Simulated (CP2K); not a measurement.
# [BF4]− (tetrafluoroborate) at PBE0/TZV2P-MOLOPT-PBE0-GTH (core potential)

Aim: the energy change on altering one bond length of [BF4]− (tetrafluoroborate) at PBE0/TZV2P-MOLOPT-PBE0-GTH (core potential), from 2 runs. 

The results are computed with CP2K 2026.2.

3 further runs of the same task are left out: 3 that didn't finish. Runs told in other sessions of the task aren't counted.

## (1) The structure to begin with

[BF4]−: 5 atoms, total charge -1, spin state singlet. SMILES: `F[B-](F)(F)F`. The shape is that of a PBE0-D4/def2-TZVPD optimisation.

Bond lengths: F1–B2 1.406 Å, B2–F3 1.406 Å, B2–F4 1.406 Å, B2–F5 1.406 Å. Angles: F1–B2–F3 109.5°, F1–B2–F4 109.5°, F1–B2–F5 109.5°, F3–B2–F4 109.5°, F3–B2–F5 109.5°, F4–B2–F5 109.5°.

## (2) A single-point energy at PBE0/TZV2P-MOLOPT-PBE0-GTH (core potential)

The input, run.inp:

```
&GLOBAL
  PROJECT run
  RUN_TYPE ENERGY
  PRINT_LEVEL MEDIUM
&END GLOBAL

&FORCE_EVAL
  METHOD Quickstep
  &DFT
    BASIS_SET_FILE_NAME BASIS_MOLOPT_UZH
    BASIS_SET_FILE_NAME BASIS_ADMM_UZH
    POTENTIAL_FILE_NAME POTENTIAL_UZH
    CHARGE -1
    MULTIPLICITY 1
    &QS
      METHOD GPW
      EPS_DEFAULT 1.0E-10
    &END QS
    &MGRID
      CUTOFF 400
      REL_CUTOFF 50
      NGRIDS 4
    &END MGRID
    &POISSON
      PERIODIC NONE
      POISSON_SOLVER WAVELET
    &END POISSON
    &SCF
      SCF_GUESS ATOMIC
      EPS_SCF 1.0E-06
      MAX_SCF 30
      &OT ON
        MINIMIZER DIIS
        PRECONDITIONER FULL_ALL
      &END OT
      &OUTER_SCF
        EPS_SCF 1.0E-06
        MAX_SCF 10
      &END OUTER_SCF
    &END SCF
    &XC
      &XC_FUNCTIONAL
        &PBE
          SCALE_X 0.75
          SCALE_C 1.0
        &END PBE
      &END XC_FUNCTIONAL
      &HF
        FRACTION 0.25
        &SCREENING
          EPS_SCHWARZ 1.0E-09
          SCREEN_ON_INITIAL_P F
        &END SCREENING
        &INTERACTION_POTENTIAL
          POTENTIAL_TYPE COULOMB
        &END INTERACTION_POTENTIAL
        &MEMORY
          MAX_MEMORY 1050
        &END MEMORY
      &END HF
    &END XC
    &AUXILIARY_DENSITY_MATRIX_METHOD
      ADMM_TYPE ADMMS
      EXCH_CORRECTION_FUNC PBEX
    &END AUXILIARY_DENSITY_MATRIX_METHOD
    &PRINT
      &MOMENTS
        PERIODIC F
        REFERENCE COM
        MAX_MOMENT 1
      &END MOMENTS
      &MO_CUBES
        NLUMO 3
        NHOMO -1
        WRITE_CUBE F
      &END MO_CUBES
      &HIRSHFELD OFF
      &END HIRSHFELD
    &END PRINT
  &END DFT
  &SUBSYS
    &CELL
      ABC [angstrom] 12.2 12.2 12.2
      PERIODIC NONE
    &END CELL
    &COORD
      SCALED T
      F    0.50817213   0.48197951   0.57925000
      B    0.51285246   0.48527459   0.46417623
      F    0.59063115   0.40896311   0.42669262
      F    0.40936885   0.45911885   0.42075000
      F    0.54323770   0.59103689   0.42997131
    &END COORD
    &KIND F
      BASIS_SET ORB TZV2P-MOLOPT-PBE0-GTH-q7
      BASIS_SET AUX_FIT admm-tzp-q7
      POTENTIAL GTH-PBE0-q7
    &END KIND
    &KIND B
      BASIS_SET ORB TZV2P-MOLOPT-PBE0-GTH-q3
      BASIS_SET AUX_FIT admm-tzp-q3
      POTENTIAL GTH-PBE0-q3
    &END KIND
  &END SUBSYS
&END FORCE_EVAL
```

Command:

```console
$ OMP_NUM_THREADS=1 cp2k.psmp run.inp > run.out
```

The log of the run:

```text
CP2K| version string:                                       CP2K version 2026.2
[...]
 GLOBAL| Method name                                                        CP2K
[...]
 GLOBAL| Run type                                                         ENERGY
[...]
 DFT| Spin restricted Kohn-Sham (RKS) calculation                            RKS
 DFT| Multiplicity                                                             1
[...]
 DFT| Charge                                                                  -1
[...]
 FUNCTIONAL| PBE:
 QS| Method:                                                                 GPW
[...]
 QS| Density cutoff [a.u.]:                                                200.0
[...]
 QS| Relative density cutoff [a.u.]:                                        25.0
[...]
                             - Atoms:                                          5
[...]
                             - Spherical basis functions:                    145
[...]
 Number of electrons:                                                         32
[...]
     1 OT DIIS     0.15E+00    5.3     0.09474216       -97.8443867158 -9.78E+01
[...]
    18 OT DIIS     0.15E+00    4.1     0.00000075       -99.9141000300 -2.94E-10
  *** SCF run converged in    18 steps ***
[...]
  Overlap energy of the core charge distribution:               0.00000014337466
  Self energy of the core charge distribution:               -268.70916085344822
  Core Hamiltonian energy:                                     75.17369272603266
  Hartree energy:                                             113.61365345648713
  Exchange-correlation energy:                                -15.31567372579520
  Hartree-Fock Exchange energy:                                -4.67661177668103
  Total energy:                                               -99.91410003003000
[...]
                     Mulliken Population Analysis
 #  Atom  Element  Kind  Atomic population                           Net charge
       1     F        1          7.461019                             -0.461019
       2     B        2          2.155872                              0.844128
       3     F        1          7.461070                             -0.461070
       4     F        1          7.461119                             -0.461119
       5     F        1          7.460920                             -0.460920
 # Total charge                             32.000000                 -1.000000
[...]
  Dipole moment [Debye]
    X=  0.5776233E-03 Y=  0.4993567E-04 Z=  0.4614794E-03  Total=      0.0007410
[...]
 WARNING : did not converge in ot_eigensolver
 number of iterations          299  exceeded maximum
 current gradient / target gradient   2.2827119436391076E-004  /    1.0000000000000001E-005
[...]
 HOMO - LUMO gap [eV] :   11.894653
 ENERGY| Total FORCE_EVAL ( QS ) energy [hartree]            -99.914100030029999
[...]
```

It took 77 s on 1 thread of Intel Xeon 6975P-C (Granite Rapids), shared host; peak memory 1.5 GiB.

## (3) The distorted shape

The input, molecule.xyz:

```xyz
5

F     -0.085652    -0.060301     2.105996
B      0.000000     0.000000     0.000100
F      0.948900    -0.931000    -0.457200
F     -1.262500    -0.319100    -0.529700
F      0.370700     1.290300    -0.417200
```

The input, mol.inp:

```
&FORCE_EVAL
   METHOD Quickstep
   &DFT
      BASIS_SET_FILE_NAME BASIS_MOLOPT_UZH
      BASIS_SET_FILE_NAME BASIS_ADMM_UZH
      POTENTIAL_FILE_NAME POTENTIAL_UZH
      CHARGE -1
      MULTIPLICITY 1
      &QS
         METHOD GPW
         EPS_DEFAULT 1.0E-10
      &END QS
      &MGRID
         CUTOFF 400
         REL_CUTOFF 50
         NGRIDS 4
      &END MGRID
      &POISSON
         PERIODIC NONE
         POISSON_SOLVER WAVELET
      &END POISSON
      &SCF
         SCF_GUESS ATOMIC
         EPS_SCF 1.0E-06
         MAX_SCF 40
         &OT ON
            MINIMIZER DIIS
            PRECONDITIONER FULL_SINGLE_INVERSE
         &END OT
         &OUTER_SCF
            EPS_SCF 1.0E-06
            MAX_SCF 5
         &END OUTER_SCF
      &END SCF
      &XC
         &XC_FUNCTIONAL
            &PBE
               SCALE_X 0.75
               SCALE_C 1.0
            &END PBE
         &END XC_FUNCTIONAL
         &HF
            FRACTION 0.25
            &SCREENING
               EPS_SCHWARZ 1.0E-09
               SCREEN_ON_INITIAL_P F
            &END SCREENING
            &INTERACTION_POTENTIAL
               POTENTIAL_TYPE COULOMB
            &END INTERACTION_POTENTIAL
            &MEMORY
               MAX_MEMORY 1050
            &END MEMORY
         &END HF
      &END XC
      &AUXILIARY_DENSITY_MATRIX_METHOD
         ADMM_TYPE ADMMS
         EXCH_CORRECTION_FUNC PBEX
      &END AUXILIARY_DENSITY_MATRIX_METHOD
      &PRINT
         &MOMENTS
            PERIODIC F
            REFERENCE COM
            MAX_MOMENT 1
         &END MOMENTS
         &MO_CUBES
            NLUMO 3
            NHOMO -1
            WRITE_CUBE F
         &END MO_CUBES
         &HIRSHFELD OFF
         &END HIRSHFELD
      &END PRINT
   &END DFT
   &SUBSYS
      &CELL
         ABC [angstrom] 12.6 12.6 12.6
         PERIODIC NONE
      &END CELL
      &TOPOLOGY
         COORD_FILE_NAME molecule.xyz
         COORD_FILE_FORMAT XYZ
         &CENTER_COORDINATES
         &END CENTER_COORDINATES
      &END TOPOLOGY
      &KIND F
         BASIS_SET ORB TZV2P-MOLOPT-PBE0-GTH-q7
         BASIS_SET AUX_FIT admm-tzp-q7
         POTENTIAL GTH-PBE0-q7
      &END KIND
      &KIND B
         BASIS_SET ORB TZV2P-MOLOPT-PBE0-GTH-q3
         BASIS_SET AUX_FIT admm-tzp-q3
         POTENTIAL GTH-PBE0-q3
      &END KIND
   &END SUBSYS
&END FORCE_EVAL
&GLOBAL
   PROJECT_NAME mol
   RUN_TYPE ENERGY
   PRINT_LEVEL MEDIUM
&END GLOBAL
```

Command:

```console
$ OMP_NUM_THREADS=1 cp2k.psmp -i mol.inp -o mol.out
```

The log of the run:

```text
CP2K| version string:                                       CP2K version 2026.2
[...]
 GLOBAL| Method name                                                        CP2K
[...]
 GLOBAL| Run type                                                         ENERGY
[...]
 DFT| Spin restricted Kohn-Sham (RKS) calculation                            RKS
 DFT| Multiplicity                                                             1
[...]
 DFT| Charge                                                                  -1
[...]
 FUNCTIONAL| PBE:
 QS| Method:                                                                 GPW
[...]
 QS| Density cutoff [a.u.]:                                                200.0
[...]
 QS| Relative density cutoff [a.u.]:                                        25.0
[...]
                             - Atoms:                                          5
[...]
                             - Spherical basis functions:                    145
[...]
 Number of electrons:                                                         32
[...]
     1 OT DIIS     0.80E-01    6.7     0.09214495       -98.2911478778 -9.83E+01
[...]
    22 OT DIIS     0.80E-01    5.1     0.00000081       -99.8365379861 -2.67E-10
  *** SCF run converged in    22 steps ***
[...]
  Overlap energy of the core charge distribution:               0.00000010738995
  Self energy of the core charge distribution:               -268.70916085344822
  Core Hamiltonian energy:                                     74.58726014539660
  Hartree energy:                                             114.09893775891607
  Exchange-correlation energy:                                -15.18750244271330
  Hartree-Fock Exchange energy:                                -4.62607270162453
  Total energy:                                               -99.83653798608341
[...]
                     Mulliken Population Analysis
 #  Atom  Element  Kind  Atomic population                           Net charge
       1     F        1          7.705486                             -0.705486
       2     B        2          2.102283                              0.897717
       3     F        1          7.397433                             -0.397433
       4     F        1          7.397396                             -0.397396
       5     F        1          7.397402                             -0.397402
 # Total charge                             32.000000                 -1.000000
[...]
  Dipole moment [Debye]
    X=  0.1332087E+00 Y=  0.9312364E-01 Z= -0.3268255E+01  Total=      3.2722936
[...]
 HOMO - LUMO gap [eV] :    8.645030
 ENERGY| Total FORCE_EVAL ( QS ) energy [hartree]            -99.836537986083414
[...]
```

It took 2 min on 1 thread of Intel Xeon 6975P-C (Granite Rapids), shared host; peak memory 1.8 GiB.

## (4) Summary of results

At PBE0/TZV2P-MOLOPT-PBE0-GTH (core potential):

```
                                                              quantity         value
                                             first shape: total energy  -99.91410 Eh
                                              first shape: HOMO energy      -4.62 eV
                                              first shape: LUMO energy       7.27 eV
    first shape: HOMO–LUMO gap (to an unbound level, set by the basis)      11.89 eV
                                         distorted shape: total energy  -99.83654 Eh
                                          distorted shape: HOMO energy      -3.27 eV
                                          distorted shape: LUMO energy       5.37 eV
distorted shape: HOMO–LUMO gap (to an unbound level, set by the basis)       8.65 eV
     energy change with the F1–B2 bond stretched from 1.406 to 2.108 Å      2.111 eV
```

**Reading.** With the F1–B2 bond stretched from 1.406 to 2.108 Å the energy rises by 2.11 eV (49 kcal/mol).
